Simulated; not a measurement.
# C on a two-dimensional sheet of SnO of the antiPbO type: a line through an energy map, part 2 of 2

How does the energy of C on a two-dimensional sheet of SnO of the antiPbO type (4 atoms of substrate and one adsorbate in a 1 × 1 cell) vary with height of C5 above the plane of O3, at position of C5 along the diagonal of the surface cell, from above O3 = 0.83 Å?

DFT PBE+D3(BJ), scalar-relativistic, plane waves, PAW. Earlier steps stand in the parts before.

**4. Grid point (0.83 Å, 0.91 Å)**

input.yaml

```yaml
crystal:
  lattice:
    - [4.7229721006, 0.0, 0.0]
    - [0.0, 4.7229721006, 0.0]
    - [0.0, 0.0, 17.7274999981]
  atoms:
    - { symbol: Sn, position: [0.0, 0.0, 0.2461571005] }
    - { symbol: Sn, position: [0.5, 0.5, 0.2461571005] }
    - { symbol: O, position: [0.0, 0.5, 0.2666760682] }
    - { symbol: O, position: [0.5, 0.0, 0.2256381329] }
    - { symbol: C, position: [0.125, 0.625, 0.3180087434], spin: 2.0 }
basis:
  ecutwfc: 420
kpoints:
  mp_grid: { grid: [6, 6, 1] }
hamiltonian:
  xc: pbe
  pseudopotentials: { kind: paw, paw: { folder: soft_1 } }
  dispersion: d3bj
scf:
  occupations: { method: gaussian, width: 0.05 }
output:
  forces: true
  eigenvalues: true
  populations: true
magnetization:
  spin_polarized: true
efield:
  axis: 3
  dipole_correction: true
  ramp_width: 0.04
```

Launch:

```sh
> dft run input.yaml --threads 1 --pin off --max-ram 3072MiB --backend cpu --events-out ev --progress --plain --runs-dir out
```

The program printed, shortened:

```text
Warning: RAYON_NUM_THREADS=1 ignored (pool sized by the plan → 1); use --threads N
[...]
Pseudopotentials: kind: paw
Pseudopotential: Sn, paw, valence charge 14, recommended cutoff 420 eV (normal), <dir>
Pseudopotential: O, paw, valence charge 6, recommended cutoff 420 eV (normal), <dir>
Pseudopotential: C, paw, valence charge 4, recommended cutoff 420 eV (normal), <dir>
Functional definition: PBE
[...]
Crystal: 5 atoms, lattice volume = 395.438 Å³
Basis set: ecut = 420 eV, 7707 PW (Γ), exchange–correlation on 64×64×240 points (8 copies of the dense FFT grid, shifted against one another)
Bands: 28, of which v1, the nominal top of the filled ones, is band 22 counted from 1 (21 counted from 0)
Symmetry: 2 space group operations
k-points: 13 of 36 (time reversal used)
[...]
Starting moments: Σ|m| = 2 μB on 1 of 5 sites
[...]
Free energy (F): -13427.503859 eV
[...]
E sigma→0 (E₀):  -13427.502945 eV
Entropy (-TS):   -0.001829 eV (-0.366 meV/atom)
Fermi energy:    -1.515360 eV
Dipole field:    D = -0.025820 V/Å  (p = -0.056425 e·Å, saw-weighted, corrected)
Work function:   Φ+ = 4.6229 eV   Φ− = 4.1652 eV
Levels:          The Fermi level and band energies are counted from a zero that moves with the ramp; work functions are not
[...]
--- Forces (eV/Å), atoms counted from 1 ---
  atom   1  Sn     0.24266574     0.90915402    -0.81838795
  atom   2  Sn     0.90915402     0.24266574    -0.81838795
  atom   3  O     -3.21386013    -3.21386013    -3.03227384
  atom   4  O     -0.13517198    -0.13517198     0.29879989
  atom   5  C      2.19722370     2.19722370     4.37024250
[...]
--- Band table (eV; the first three rows and the last of 26) ---
[...]
--- Löwdin populations: 5 sites ---
  site symbol       q [e]    m [muB]
     0     Sn     13.2088     0.2947
     1     Sn     13.2088     0.2947
     2      O      6.3653     0.1509
     3      O      6.7448     0.2664
     4      C      4.2294     0.8419
  spilling = 0.005518 (of n_electrons = 44.000000)
```

It took 46 s on 1 thread of Arm Neoverse V1, shared host; peak memory 0.59 GiB.

From the log: work function 4.62 eV (top face), 4.17 eV (bottom face); dipole along +c -0.056 e·Å per cell.

**5. The run at (0.83 Å, 1.24 Å)**

input.yaml, as its differences from that of step 4:

```diff
@@ -10,3 +10,3 @@
     - { symbol: O, position: [0.5, 0.0, 0.2256381329] }
-    - { symbol: C, position: [0.125, 0.625, 0.3180087434], spin: 2.0 }
+    - { symbol: C, position: [0.125, 0.625, 0.3366238894], spin: 2.0 }
 basis:
```

Launch:

```sh
> dft run input.yaml --threads 1 --pin off --max-ram 3072MiB --backend cpu --events-out ev --progress --plain --runs-dir out
```

The program printed, shortened:

```text
[...]
this state was not tested for a lower state beside it, because the mixer in use, unlike msr1, does not test its closes by its own steps (another_mixer; see scf.mixing.algorithm and scf.lower_state_search)
SCF converged after 16 iterations
Magnetization: 1.9953 μB (22.9976 up, 21.0024 down)
Absolute magnetization: 2.0388 μB (∫|ρ↑−ρ↓|, with the PAW one-centre terms)
Spin contamination: 0.0128 ħ² per cell (⟨S²⟩ above its minimum at these occupations)
Per-site moments (μB) at R_I (Å): [(0.06698073727872729, 0.9856014371679027), (0.06698073727872732, 0.9856014371679027), (0.09111084155229916, 0.6166394944706711), (0.2618113360908875, 0.9856014371679027), (0.416626513679339, 0.6166394944706711)]
Free energy (F): -13427.637120 eV
[...]
E sigma→0 (E₀):  -13427.636649 eV
Entropy (-TS):   -0.000943 eV (-0.189 meV/atom)
Fermi energy:    -1.832070 eV
Dipole field:    D = -0.068530 V/Å  (p = -0.149760 e·Å, saw-weighted, corrected)
Work function:   Φ+ = 5.3078 eV   Φ− = 4.0929 eV
Levels:          The Fermi level and band energies are counted from a zero that moves with the ramp; work functions are not
[...]
--- Forces (eV/Å), atoms counted from 1 ---
  atom   1  Sn     0.36967171     0.08376481     0.03142460
  atom   2  Sn     0.08376481     0.36967171     0.03142460
  atom   3  O     -0.16257583    -0.16257583     1.60421304
  atom   4  O     -0.05543981    -0.05543981     0.30753546
  atom   5  C     -0.23543811    -0.23543811    -1.97459853
[...]
--- Band table (eV; the first three rows and the last of 26) ---
[...]
--- Löwdin populations: 5 sites ---
  site symbol       q [e]    m [muB]
     0     Sn     13.1620     0.2388
     1     Sn     13.1620     0.2388
     2      O      6.4958     0.1182
     3      O      6.7483     0.2635
     4      C      4.2367     1.1092
  spilling = 0.004435 (of n_electrons = 44.000000)
```

Wall time 40 s (1 thread of Arm Neoverse V1, shared host); peak memory 0.58 GiB.

Read from this run: work function 5.31 eV (top face), 4.09 eV (bottom face); dipole along +c -0.150 e·Å per cell.

**6. The run at (0.83 Å, 1.57 Å)**

input.yaml, as its differences from that of step 5:

```diff
@@ -10,3 +10,3 @@
     - { symbol: O, position: [0.5, 0.0, 0.2256381329] }
-    - { symbol: C, position: [0.125, 0.625, 0.3366238894], spin: 2.0 }
+    - { symbol: C, position: [0.125, 0.625, 0.3552390353], spin: 2.0 }
 basis:
```

Launch:

```sh
> dft run input.yaml --threads 1 --pin off --max-ram 3072MiB --backend cpu --events-out ev --progress --plain --runs-dir out
```

The program printed, shortened:

```text
[...]
this state was not tested for a lower state beside it, because the mixer in use, unlike msr1, does not test its closes by its own steps (another_mixer; see scf.mixing.algorithm and scf.lower_state_search)
SCF converged after 15 iterations
Magnetization: 1.9440 μB (22.9720 up, 21.0280 down)
Absolute magnetization: 2.0217 μB (∫|ρ↑−ρ↓|, with the PAW one-centre terms)
Spin contamination: 0.0211 ħ² per cell (⟨S²⟩ above its minimum at these occupations)
Per-site moments (μB) at R_I (Å): [(0.04117257430562736, 0.9856014371679027), (0.04117257430562752, 0.9856014371679027), (0.051275996661448116, 0.7335053893485382), (0.18996723561675966, 0.9856014371679027), (0.6712733483711142, 0.7335053893485382)]
Free energy (F): -13426.821946 eV
[...]
E sigma→0 (E₀):  -13426.821855 eV
Entropy (-TS):   -0.000182 eV (-0.036 meV/atom)
Fermi energy:    -1.674701 eV
Dipole field:    D = -0.082449 V/Å  (p = -0.180179 e·Å, saw-weighted, corrected)
Work function:   Φ+ = 5.2358 eV   Φ− = 3.7742 eV
Levels:          The Fermi level and band energies are counted from a zero that moves with the ramp; work functions are not
[...]
--- Forces (eV/Å), atoms counted from 1 ---
  atom   1  Sn     0.28058059    -0.10074624     0.35178532
  atom   2  Sn    -0.10074624     0.28058059     0.35178532
  atom   3  O      0.04403929     0.04403929     1.51078800
  atom   4  O     -0.07144200    -0.07144200     0.24279534
  atom   5  C     -0.15244758    -0.15244758    -2.45716649
[...]
--- Band table (eV; the first three rows and the last of 26) ---
[...]
--- Löwdin populations: 5 sites ---
  site symbol       q [e]    m [muB]
     0     Sn     13.1323     0.1575
     1     Sn     13.1323     0.1575
     2      O      6.5865     0.0536
     3      O      6.7570     0.1926
     4      C      4.2195     1.3647
  spilling = 0.003916 (of n_electrons = 44.000000)
```

It took 37 s on 1 thread of Arm Neoverse V1, shared host; peak memory 0.58 GiB.

Read from this run: work function 5.24 eV (top face), 3.77 eV (bottom face); dipole along +c -0.180 e·Å per cell.

**7. Grid point (0.83 Å, 1.97 Å)**

input.yaml, as its differences from that of step 6:

```diff
@@ -10,3 +10,3 @@
     - { symbol: O, position: [0.5, 0.0, 0.2256381329] }
-    - { symbol: C, position: [0.125, 0.625, 0.3552390353], spin: 2.0 }
+    - { symbol: C, position: [0.125, 0.625, 0.3778028486], spin: 2.0 }
 basis:
```

Launch:

```sh
> dft run input.yaml --threads 1 --pin off --max-ram 3072MiB --backend cpu --events-out ev --progress --plain --runs-dir out
```

The program printed, shortened:

```text
[...]
this state was not tested for a lower state beside it, because the mixer in use, unlike msr1, does not test its closes by its own steps (another_mixer; see scf.mixing.algorithm and scf.lower_state_search)
SCF converged after 14 iterations
Magnetization: 1.9444 μB (22.9722 up, 21.0278 down)
Absolute magnetization: 2.0775 μB (∫|ρ↑−ρ↓|, with the PAW one-centre terms)
Spin contamination: 0.0337 ħ² per cell (⟨S²⟩ above its minimum at these occupations)
Per-site moments (μB) at R_I (Å): [(0.017121594932941794, 0.9856014371679027), (0.017121594932941915, 0.9856014371679027), (-0.018119971880505445, 0.8825935679782358), (0.09113208504834659, 0.9856014371679027), (1.0453795100204928, 0.8825935679782358)]
Free energy (F): -13425.926467 eV
[...]
E sigma→0 (E₀):  -13425.925717 eV
Entropy (-TS):   -0.001499 eV (-0.300 meV/atom)
Fermi energy:    -1.423662 eV
Dipole field:    D = -0.082118 V/Å  (p = -0.179455 e·Å, saw-weighted, corrected)
Work function:   Φ+ = 4.9330 eV   Φ− = 3.4772 eV
Levels:          The Fermi level and band energies are counted from a zero that moves with the ramp; work functions are not
[...]
--- Forces (eV/Å), atoms counted from 1 ---
  atom   1  Sn     0.17922618    -0.13181163     0.42046875
  atom   2  Sn    -0.13181163     0.17922618     0.42046875
  atom   3  O      0.06215204     0.06215204     0.91233750
  atom   4  O     -0.06255965    -0.06255965     0.14913592
  atom   5  C     -0.04702120    -0.04702120    -1.90243289
[...]
--- Band table (eV; the first three rows and the last of 26) ---
[...]
--- Löwdin populations: 5 sites ---
  site symbol       q [e]    m [muB]
     0     Sn     13.1086     0.0850
     1     Sn     13.1086     0.0850
     2      O      6.6609    -0.0227
     3      O      6.7681     0.0933
     4      C      4.1891     1.6940
  spilling = 0.003745 (of n_electrons = 44.000000)
```

It took 34 s on 1 thread of Arm Neoverse V1, shared host; peak memory 0.58 GiB.

Read from this run: work function 4.93 eV (top face), 3.48 eV (bottom face); dipole along +c -0.179 e·Å per cell.

**8. Grid point (0.83 Å, 2.47 Å)**

input.yaml, as its differences from that of step 7:

```diff
@@ -10,3 +10,3 @@
     - { symbol: O, position: [0.5, 0.0, 0.2256381329] }
-    - { symbol: C, position: [0.125, 0.625, 0.3778028486], spin: 2.0 }
+    - { symbol: C, position: [0.125, 0.625, 0.4060076152], spin: 2.0 }
 basis:
```

Launch:

```sh
> dft run input.yaml --threads 1 --pin off --max-ram 3072MiB --backend cpu --events-out ev --progress --plain --runs-dir out
```

The program printed, shortened:

```text
[...]
this state was not tested for a lower state beside it, because the mixer in use, unlike msr1, does not test its closes by its own steps (another_mixer; see scf.mixing.algorithm and scf.lower_state_search)
SCF converged after 17 iterations
Magnetization: 2.1111 μB (23.0556 up, 20.9444 down)
Absolute magnetization: 2.2229 μB (∫|ρ↑−ρ↓|, with the PAW one-centre terms)
Spin contamination: 0.0368 ħ² per cell (⟨S²⟩ above its minimum at these occupations)
Per-site moments (μB) at R_I (Å): [(0.0053582276521212, 0.9856014371679027), (0.005358227652121237, 0.9856014371679027), (-0.03014852885170493, 0.9856014372792288), (0.009439255069281276, 0.9856014371679027), (1.4945484316402928, 1.0755083825775988)]
Free energy (F): -13425.216436 eV
[...]
E sigma→0 (E₀):  -13425.214809 eV
Entropy (-TS):   -0.003255 eV (-0.651 meV/atom)
Fermi energy:    -1.576164 eV
Dipole field:    D = -0.093550 V/Å  (p = -0.204437 e·Å, saw-weighted, corrected)
Work function:   Φ+ = 5.1613 eV   Φ− = 3.5028 eV
Levels:          The Fermi level and band energies are counted from a zero that moves with the ramp; work functions are not
[...]
--- Forces (eV/Å), atoms counted from 1 ---
  atom   1  Sn     0.09806439    -0.07925442     0.32398618
  atom   2  Sn    -0.07925442     0.09806439     0.32398618
  atom   3  O     -0.04743393    -0.04743393     0.22804203
  atom   4  O     -0.01364834    -0.01364834     0.13568021
  atom   5  C      0.04225806     0.04225806    -1.01170189
[...]
--- Band table (eV; the first three rows and the last of 26) ---
[...]
--- Löwdin populations: 5 sites ---
  site symbol       q [e]    m [muB]
     0     Sn     13.0872     0.0574
     1     Sn     13.0872     0.0574
     2      O      6.7214    -0.0326
     3      O      6.7726     0.0105
     4      C      4.1643     2.0134
  spilling = 0.003804 (of n_electrons = 44.000000)
```

It took 38 s on 1 thread of Arm Neoverse V1, shared host; peak memory 0.58 GiB.

Read from this run: work function 5.16 eV (top face), 3.50 eV (bottom face); dipole along +c -0.204 e·Å per cell.

**9. Grid point (0.83 Å, 3.17 Å)**

input.yaml, as its differences from that of step 8:

```diff
@@ -10,3 +10,3 @@
     - { symbol: O, position: [0.5, 0.0, 0.2256381329] }
-    - { symbol: C, position: [0.125, 0.625, 0.4060076152], spin: 2.0 }
+    - { symbol: C, position: [0.125, 0.625, 0.4454942885], spin: 2.0 }
 basis:
```

Launch:

```sh
> dft run input.yaml --threads 1 --pin off --max-ram 3072MiB --backend cpu --events-out ev --progress --plain --runs-dir out
```

The program printed, shortened:

```text
Warning: RAYON_NUM_THREADS=1 ignored (pool sized by the plan → 1); use --threads N
[...]
[... 5 set-up lines as earlier in the session ...]
[...]
Crystal: 5 atoms, lattice volume = 395.438 Å³
Basis set: ecut = 420 eV, 7707 PW (Γ), exchange–correlation on 64×64×240 points (8 copies of the dense FFT grid, shifted against one another)
Bands: 28, of which v1, the nominal top of the filled ones, is band 22 counted from 1 (21 counted from 0)
[... 1 set-up line as earlier in the session ...]
k-points: 13 of 36 (time reversal used)
[...]
Starting moments: Σ|m| = 2 μB on 1 of 5 sites
[...]
Free energy (F): -13424.733179 eV
[...]
E sigma→0 (E₀):  -13424.730763 eV
Entropy (-TS):   -0.004833 eV (-0.967 meV/atom)
Fermi energy:    -1.917992 eV
Dipole field:    D = -0.110413 V/Å  (p = -0.241288 e·Å, saw-weighted, corrected)
Work function:   Φ+ = 5.6563 eV   Φ− = 3.6989 eV
Levels:          The Fermi level and band energies are counted from a zero that moves with the ramp; work functions are not
[...]
--- Forces (eV/Å), atoms counted from 1 ---
  atom   1  Sn     0.04010799    -0.03102498     0.20699571
  atom   2  Sn    -0.03102498     0.04010799     0.20699571
  atom   3  O     -0.04609529    -0.04609529    -0.09766453
  atom   4  O     -0.00250001    -0.00250001     0.09938401
  atom   5  C      0.03952316     0.03952316    -0.41575610
[...]
--- Band table (eV; the first three rows and the last of 26) ---
[...]
--- Löwdin populations: 5 sites ---
  site symbol       q [e]    m [muB]
     0     Sn     13.0829     0.0167
     1     Sn     13.0829     0.0167
     2      O      6.7583    -0.0080
     3      O      6.7754    -0.0145
     4      C      4.1279     2.0999
  spilling = 0.003920 (of n_electrons = 44.000000)
```

It took 45 s on 1 thread of Arm Neoverse V1, shared host; peak memory 0.59 GiB.

From the log: work function 5.66 eV (top face), 3.70 eV (bottom face); dipole along +c -0.241 e·Å per cell.

**10. The same system, input altered**

input.yaml, as its differences from that of step 9:

```diff
@@ -21,2 +21,4 @@
   occupations: { method: gaussian, width: 0.05 }
+  convergence: { dr2_threshold: 0.0 }
+  max_iter: 50
 output:
@@ -24,3 +26,2 @@
   eigenvalues: true
-  populations: true
 magnetization:
```

Launch:

```sh
> dft run input.yaml --threads 1 --pin off --max-ram 3072MiB --backend cpu --events-out ev --progress --plain --runs-dir out
```

The program printed:

```text
Error: invalid value for `scf.convergence.dr2_threshold`: must be finite and > 0; got 0 eV
```

Wall time 0.03 s (1 thread of Arm Neoverse V1, shared host); peak memory 0.031 GiB.

**11. What went wrong**

The program refused the input before any cycle. Its message: «invalid value for `scf.convergence.dr2_threshold`: must be finite and > 0; got 0 eV»

The suspect setting: scf.convergence.dr2_threshold is 0.0. The number typed is not permitted for that setting.

The cure: delete scf.convergence.dr2_threshold (the default then holds).

**12. Results**

The summary covers parts 1 to 2.

```
height of C5 above the plane of O3 (Å)  step  energy (eV)  slope (eV per Å)  magnetic moment (μB per cell)  dipole moment (e·Å)
                                  0.58     3         3.78             −20.0                           0.00                 0.13
                                  0.91     4         0.13              −4.4                           1.89                −0.06
                                  1.24     5         0.00               2.0                           2.00                −0.15
                                  1.57     6         0.82               2.5                           1.94                −0.18
                                  1.97     7         1.71               1.9                           1.94                −0.18
                                  2.47     8         2.42               1.0                           2.11                −0.20
                                  3.17     9         2.90               0.4                           2.11                −0.24
```

Energies count from the lowest point of the line. Slopes come from the forces (and the stress, where the cell changes), not from differences of energies.

| run | outcome |
| --- | --- |
| step 10, run with dr2_threshold 0.0 (against step 9) | refused |

**Reading.** Of the points computed the energy is lowest at 1.24 Å. The highest point computed, at 0.58 Å, lies 3.78 eV above the lowest. This is one cut through a surface in two coordinates; the map's lowest point lies off it. Between some neighbouring points the energy changes steeply, from close contacts of the rigid frames or a change of state; the map doesn't tell which. The host is rigid and the atom is kept to this plane, so wells and barriers of the map are not those of diffusion. The gap on the mesh closes on part of the grid. Where forces pass 15 eV/Å atoms stand far too close, the PAW spheres overlap strongly and those numbers are rough.
